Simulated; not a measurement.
**GeH4SSi: reading failed and doubtful runs**

3 inputs were typed for GeH4SSi. Each is run as it stands; the log then has to tell whether the result can be used.

Computed with an electronic-structure code, Gaussian basis. Level: the settings change from run to run.

### Step 1. The molecule

An earlier PBE0-D4 in a triple-zeta def2 set relaxation fixed the geometry.

7 atoms, charge 0, spin multiplicity 1.

Atoms are counted from 1 here; the program's logs count them from 0.

Bond lengths: Si1–S2 2.129 Å, Si1–Ge3 2.295 Å, Si1–H4 1.482 Å, Si1–H5 1.482 Å, S2–Ge3 2.279 Å, Ge3–H6 1.531 Å, Ge3–H7 1.531 Å. Angles: S2–Si1–Ge3 61.9°, S2–Si1–H4 116.8°, S2–Si1–H5 116.8°, Ge3–Si1–H4 120.5°, Ge3–Si1–H5 120.5°, H4–Si1–H5 111.7°, Si1–S2–Ge3 62.6°, Si1–Ge3–S2 55.5°, Si1–Ge3–H6 123.1°, Si1–Ge3–H7 123.1°, S2–Ge3–H6 111.7°, S2–Ge3–H7 111.7°, H6–Ge3–H7 113.1°.

### Step 2. Attempt 1

Input file in.yaml:

```yaml
crystal:
  periodic: [false, false, false]
  atoms:
    - {symbol: Si, position_ang: [-0.978815, -0.261231, -0.557605]}
    - {symbol: S, position_ang: [-0.207163, 1.704049, -0.281767]}
    - {symbol: Ge, position_ang: [1.004170, -0.026319, 0.572740]}
    - {symbol: H, position_ang: [-0.997132, -0.782972, -1.944380]}
    - {symbol: H, position_ang: [-2.224901, -0.597802, 0.170173]}
    - {symbol: H, position_ang: [1.093167, 0.044768, 2.099647]}
    - {symbol: H, position_ang: [2.371977, -0.148393, -0.104509]}
basis:
  gaussian: {orbitals: ANO-RCC-VTZP}
magnetization: {spin_polarized: true, initial_magnetization: 1}
hamiltonian: {xc: {name: HF}}
accuracy: high
output: {forces: true}
```

Launch:

```console
$ dft run in.yaml --threads 2 --pin off --events-out ev --progress --plain --max-ram 4352MiB
```

Output:

```text
Error: a molecule whose nuclei and cores have a total charge of 66 cannot have a net charge of 0 together with 1 unpaired electrons
```

It took 0.05 s on 2 threads of Arm Neoverse V1, shared host.

**Diagnosis.** The program refused the input. The number of unpaired electrons doesn't fit the electron count. Fix: make charge and initial_magnetization agree: an even electron count takes an even number of unpaired electrons.

### Step 3. Attempt 2

Input file in.yaml:

```yaml
crystal:
  periodic: [false, false, false]
  atoms:
    - {symbol: Si, position_ang: [-0.978815, -0.261231, -0.557605]}
    - {symbol: S, position_ang: [-0.207163, 1.704049, -0.281767]}
    - {symbol: Ge, position_ang: [1.004170, -0.026319, 0.572740]}
    - {symbol: H, position_ang: [-0.997132, -0.782972, -1.944380]}
    - {symbol: H, position_ang: [-2.224901, -0.597802, 0.170173]}
    - {symbol: H, position_ang: [1.093167, 0.044768, 2.099647]}
    - {symbol: H, position_ang: [2.371977, -0.148393, -0.104509]}
basis:
  gaussian: {orbitals: def2-SVPD}
hamiltonian: {xc: {name: PBE0-DH}}
accuracy: high
kpoints: {mp_grid: {grid: [2, 2, 2]}}
output: {forces: true}
```

The command is unchanged.

Output:

```text
Error: invalid value for `basis.gaussian`: such a run doesn't read kpoints; remove what it names
```

Run time: 0.05 s. Hardware: 2 threads of Arm Neoverse V1, shared host.

Diagnosis: Refused before any calculation. The input holds a key that doesn't belong there. Cure: remove the key, or spell it as the input reference has it.

### Step 4. Attempt 3

Input file in.yaml:

```yaml
crystal:
  periodic: [false, false, false]
  atoms:
    - {symbol: Si, position_ang: [-0.978815, -0.261231, -0.557605]}
    - {symbol: S, position_ang: [-0.207163, 1.704049, -0.281767]}
    - {symbol: Ge, position_ang: [1.004170, -0.026319, 0.572740]}
    - {symbol: H, position_ang: [-0.997132, -0.782972, -1.944380]}
    - {symbol: H, position_ang: [-2.224901, -0.597802, 0.170173]}
    - {symbol: H, position_ang: [1.093167, 0.044768, 2.099647]}
    - {symbol: h, position_ang: [2.371977, -0.148393, -0.104509]}
basis:
  gaussian: {orbitals: pcseg-2}
hamiltonian: {xc: {name: B3LYP5}}
output: {forces: true}
```

The command is unchanged.

Output:

```text
Error: YAML parse error: error: line 10 column 16: `h` is not an element symbol (H … Og, case-exact)
  --> <input>:10:16
   |
 8 |     - {symbol: H, position_ang: [-2.224901, -0.597802, 0.170173]}
 9 |     - {symbol: H, position_ang: [1.093167, 0.044768, 2.099647]}
10 |     - {symbol: h, position_ang: [2.371977, -0.148393, -0.104509]}
   |                ^ `h` is not an element symbol (H … Og, case-exact)
11 | basis:
12 |   gaussian: {orbitals: pcseg-2}
   |
```

It took 0.05 s on 2 threads of Arm Neoverse V1, shared host.

What is wrong: The program refused the input. An element symbol is wrong. Fix: correct the symbol.

### Step 5. How the tries ended

```
attempt              level    ended                                                            cause    time
      1    HF/ANO-RCC-VTZP  refused  the number of unpaired electrons doesn't fit the electron count  0.05 s
      2  PBE0-DH/def2-SVPD  refused                  the input holds a key that doesn't belong there  0.05 s
      3     B3LYP5/pcseg-2  refused                                       an element symbol is wrong  0.05 s
```

**Reading.** 3 refused. A refusal costs next to no computing time.
